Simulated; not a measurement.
# N started on an O site and H started at a bond centre in beta-gallia Ga2O3, 121 atoms, charge 0

Aim: let the atoms about the defect relax, then find its formation energy and its levels in the gap by PBEsol and HSE06.

Program: an electronic-structure code, PAW, plane waves. These are calculated values, not measurements.

## (1) Starting point

121 atoms (48 Ga, 71 O, 1 N, 1 H); a = 12.277 Å, b = 9.142 Å, c = 11.621 Å, α = 90.00°, β = 103.72°, γ = 90.00°. All atoms were shaken off their sites by about 0.02 Å along each axis; atoms next to an added one may be pushed further to make room. Defect site 1: (0.496, 0.333, 0.628). Defect site 2: (0.453, 0.250, 0.615).

Steps to follow: (2) PBEsol relaxation at the single k point (¼, ¼, ¼), on 1 × NVIDIA GB200 with 8 threads of Arm Neoverse-V2; (3) HSE06 single point at the single k point (¼, ¼, ¼), on 1 × NVIDIA GB200 with 8 threads of Arm Neoverse-V2.

## (2) Relaxing the atoms with PBEsol

in.yaml

```yaml
crystal:
  lattice:
    - [12.277475, 0.000000, 0.000875]
    - [0.000000, 9.141769, 0.000000]
    - [-2.757181, 0.000000, 11.289146]
  atoms:
    - { symbol: Ga, position: [0.407556, 0.168923, 0.101166] }
    - { symbol: Ga, position: [0.398401, 0.143894, 0.599827] }
    - { symbol: Ga, position: [0.409446, 0.499672, 0.098381] }
    - { symbol: Ga, position: [0.409281, 0.495671, 0.600576] }
    - { symbol: Ga, position: [0.411104, 0.834045, 0.101975] }
    - { symbol: Ga, position: [0.409322, 0.831784, 0.600820] }
    - { symbol: Ga, position: [0.158010, 0.171274, 0.157040] }
    - { symbol: Ga, position: [0.156653, 0.170162, 0.655385] }
    - { symbol: Ga, position: [0.160577, 0.499845, 0.157951] }
    - { symbol: Ga, position: [0.160070, 0.501714, 0.657186] }
    - { symbol: Ga, position: [0.159244, 0.833500, 0.158884] }
    - { symbol: Ga, position: [0.159287, 0.832313, 0.656147] }
    - { symbol: Ga, position: [0.089728, 0.998373, 0.394339] }
    - { symbol: Ga, position: [0.087978, 0.000040, 0.898209] }
    - { symbol: Ga, position: [0.086352, 0.338081, 0.396034] }
    - { symbol: Ga, position: [0.089503, 0.334397, 0.898522] }
    - { symbol: Ga, position: [0.092789, 0.664659, 0.398579] }
    - { symbol: Ga, position: [0.092663, 0.665782, 0.897749] }
    - { symbol: Ga, position: [0.907598, 0.998983, 0.103961] }
    - { symbol: Ga, position: [0.910575, 0.001830, 0.604805] }
    - { symbol: Ga, position: [0.909661, 0.335762, 0.100432] }
    - { symbol: Ga, position: [0.909489, 0.332956, 0.600373] }
    - { symbol: Ga, position: [0.908232, 0.664654, 0.101362] }
    - { symbol: Ga, position: [0.906589, 0.669089, 0.600384] }
    - { symbol: Ga, position: [0.659057, 0.002555, 0.159108] }
    - { symbol: Ga, position: [0.658973, 0.994730, 0.659103] }
    - { symbol: Ga, position: [0.662044, 0.333526, 0.156813] }
    - { symbol: Ga, position: [0.656886, 0.331376, 0.656180] }
    - { symbol: Ga, position: [0.659080, 0.668626, 0.157673] }
    - { symbol: Ga, position: [0.658638, 0.667922, 0.655182] }
    - { symbol: Ga, position: [0.340468, 0.000724, 0.341991] }
    - { symbol: Ga, position: [0.341969, 0.998353, 0.846555] }
    - { symbol: Ga, position: [0.339369, 0.334807, 0.346844] }
    - { symbol: Ga, position: [0.340287, 0.334387, 0.840729] }
    - { symbol: Ga, position: [0.340326, 0.665195, 0.342817] }
    - { symbol: Ga, position: [0.340613, 0.663485, 0.846531] }
    - { symbol: Ga, position: [0.591112, 0.166064, 0.398925] }
    - { symbol: Ga, position: [0.590616, 0.167431, 0.898127] }
    - { symbol: Ga, position: [0.591213, 0.500525, 0.395411] }
    - { symbol: Ga, position: [0.588569, 0.498605, 0.898133] }
    - { symbol: Ga, position: [0.591350, 0.833029, 0.399917] }
    - { symbol: Ga, position: [0.594454, 0.833947, 0.898568] }
    - { symbol: Ga, position: [0.839392, 0.167444, 0.345328] }
    - { symbol: Ga, position: [0.839373, 0.166242, 0.842800] }
    - { symbol: Ga, position: [0.840758, 0.500656, 0.343217] }
    - { symbol: Ga, position: [0.841504, 0.497741, 0.841472] }
    - { symbol: Ga, position: [0.841605, 0.832247, 0.342836] }
    - { symbol: Ga, position: [0.840356, 0.829156, 0.844748] }
    - { symbol: O, position: [0.337208, 0.167263, 0.446878] }
    - { symbol: O, position: [0.333382, 0.165777, 0.943457] }
    - { symbol: O, position: [0.334784, 0.500206, 0.446590] }
    - { symbol: O, position: [0.337507, 0.498146, 0.945266] }
    - { symbol: O, position: [0.332502, 0.835809, 0.446772] }
    - { symbol: O, position: [0.333648, 0.836332, 0.945411] }
    - { symbol: O, position: [0.327682, 0.164988, 0.217989] }
    - { symbol: O, position: [0.325756, 0.167598, 0.714145] }
    - { symbol: O, position: [0.328362, 0.500984, 0.219407] }
    - { symbol: O, position: [0.326286, 0.500594, 0.723241] }
    - { symbol: O, position: [0.324758, 0.834142, 0.217617] }
    - { symbol: O, position: [0.326413, 0.834239, 0.714841] }
    - { symbol: O, position: [0.002156, 0.168472, 0.372980] }
    - { symbol: O, position: [0.003582, 0.167214, 0.871310] }
    - { symbol: O, position: [0.003749, 0.497842, 0.370162] }
    - { symbol: O, position: [0.002866, 0.497005, 0.870648] }
    - { symbol: O, position: [0.002300, 0.831657, 0.372129] }
    - { symbol: O, position: [0.002024, 0.830023, 0.869690] }
    - { symbol: O, position: [0.164714, 0.998791, 0.052867] }
    - { symbol: O, position: [0.166424, 0.999292, 0.555118] }
    - { symbol: O, position: [0.164078, 0.335899, 0.056063] }
    - { symbol: O, position: [0.165838, 0.333314, 0.553714] }
    - { symbol: O, position: [0.163913, 0.666629, 0.056630] }
    - { symbol: O, position: [0.166079, 0.669476, 0.555840] }
    - { symbol: O, position: [0.836055, 0.000688, 0.441544] }
    - { symbol: O, position: [0.834454, 0.002039, 0.944345] }
    - { symbol: O, position: [0.832616, 0.332554, 0.442311] }
    - { symbol: O, position: [0.835093, 0.334338, 0.945312] }
    - { symbol: O, position: [0.834611, 0.665895, 0.443720] }
    - { symbol: O, position: [0.834953, 0.668715, 0.944111] }
    - { symbol: O, position: [0.175268, 0.997675, 0.282286] }
    - { symbol: O, position: [0.172005, 0.000655, 0.785563] }
    - { symbol: O, position: [0.173833, 0.332998, 0.281868] }
    - { symbol: O, position: [0.171299, 0.330529, 0.781252] }
    - { symbol: O, position: [0.175998, 0.664418, 0.280821] }
    - { symbol: O, position: [0.173517, 0.670752, 0.780816] }
    - { symbol: O, position: [0.827344, 0.997502, 0.218676] }
    - { symbol: O, position: [0.828550, 0.998911, 0.719096] }
    - { symbol: O, position: [0.825915, 0.331521, 0.217317] }
    - { symbol: O, position: [0.829674, 0.330062, 0.720578] }
    - { symbol: O, position: [0.827185, 0.667831, 0.217725] }
    - { symbol: O, position: [0.825101, 0.669699, 0.716588] }
    - { symbol: O, position: [0.495349, 0.001218, 0.124753] }
    - { symbol: O, position: [0.493193, 0.003335, 0.626810] }
    - { symbol: O, position: [0.495320, 0.332639, 0.127409] }
    - { symbol: O, position: [0.498320, 0.661490, 0.128157] }
    - { symbol: O, position: [0.496052, 0.663956, 0.627513] }
    - { symbol: O, position: [0.502623, 0.999983, 0.372568] }
    - { symbol: O, position: [0.502129, 0.000628, 0.871869] }
    - { symbol: O, position: [0.504555, 0.333272, 0.375765] }
    - { symbol: O, position: [0.504069, 0.331880, 0.871022] }
    - { symbol: O, position: [0.501812, 0.665230, 0.369589] }
    - { symbol: O, position: [0.505979, 0.664979, 0.872484] }
    - { symbol: O, position: [0.666534, 0.164130, 0.055468] }
    - { symbol: O, position: [0.665905, 0.165417, 0.557206] }
    - { symbol: O, position: [0.661779, 0.505741, 0.051222] }
    - { symbol: O, position: [0.664738, 0.498508, 0.555869] }
    - { symbol: O, position: [0.662361, 0.833594, 0.052583] }
    - { symbol: O, position: [0.663764, 0.832740, 0.555571] }
    - { symbol: O, position: [0.673911, 0.168422, 0.280627] }
    - { symbol: O, position: [0.674671, 0.167628, 0.784065] }
    - { symbol: O, position: [0.673038, 0.500325, 0.281407] }
    - { symbol: O, position: [0.675305, 0.501856, 0.783278] }
    - { symbol: O, position: [0.673466, 0.836386, 0.279314] }
    - { symbol: O, position: [0.673051, 0.833323, 0.780524] }
    - { symbol: O, position: [0.996215, 0.165283, 0.125931] }
    - { symbol: O, position: [0.994666, 0.170827, 0.626273] }
    - { symbol: O, position: [0.995016, 0.500441, 0.128057] }
    - { symbol: O, position: [0.996361, 0.502256, 0.626409] }
    - { symbol: O, position: [0.998850, 0.831060, 0.126690] }
    - { symbol: O, position: [0.996381, 0.834386, 0.628201] }
    - { symbol: N, position: [0.512955, 0.356755, 0.632258] }
    - { symbol: H, position: [0.451081, 0.249417, 0.616739] }
  symmetry: { detect: false }
kpoints:
  mp_grid: { grid: [1, 1, 1], shift: [0.25, 0.25, 0.25] }
hamiltonian:
  xc: pbesol
scf:
  occupations: { method: fermi_dirac, width: 0.01 }
relax:
  f_tol: 0.03
  max_steps: 80
  escape_saddle: false
  adjacent_minimum: "off"
output:
  forces: true
  eigenvalues: true
  populations: true
```

Launch:

```sh
$ dft run in.yaml --threads 8 --pin off --max-ram 118750MiB --runs-dir r --events-out ev --progress --plain --backend cuda --devices 0, --max-vram 170GiB
```

After this run come: Single point with HSE06.

Before running it: what results should come out? Wanted: for each run, formation energy; host gap; top filled to lowest empty.

The runs gave:

| level | time | formation energy (eV) | host gap (eV) | top filled to lowest empty (eV) |
| --- | --- | --- | --- | --- |
| PBEsol, relaxation | 17 s (GPU) | 2.10 | 2.22 | 3.21 |
| HSE06 | 55 s (GPU) | 2.39 | 4.15 | 5.07 |

| quantity | value |
| --- | --- |
| relaxation | 13 recorded steps, 7.92 eV gained |
| largest shift | 1.53 Å (H121) |

**Reading.** Relaxation gains 7.92 eV, with shifts up to 1.53 Å (H121). A shift this large means that the defect left the place where it started, so the values belong to the end structure, not to the one named. The formation energy goes from 2.10 eV (PBEsol) to 2.39 eV (HSE06). The reservoirs are the elements' reference phases; where the defect changes the composition, the value depends on that choice. HSE06 shows no level inside the gap that the count of atoms sharing it marks as tightly localised. The host's edges were read at Γ, so band-like levels at this k point need not coincide with them. Finite-cell errors of some tenths of an eV remain in such numbers.
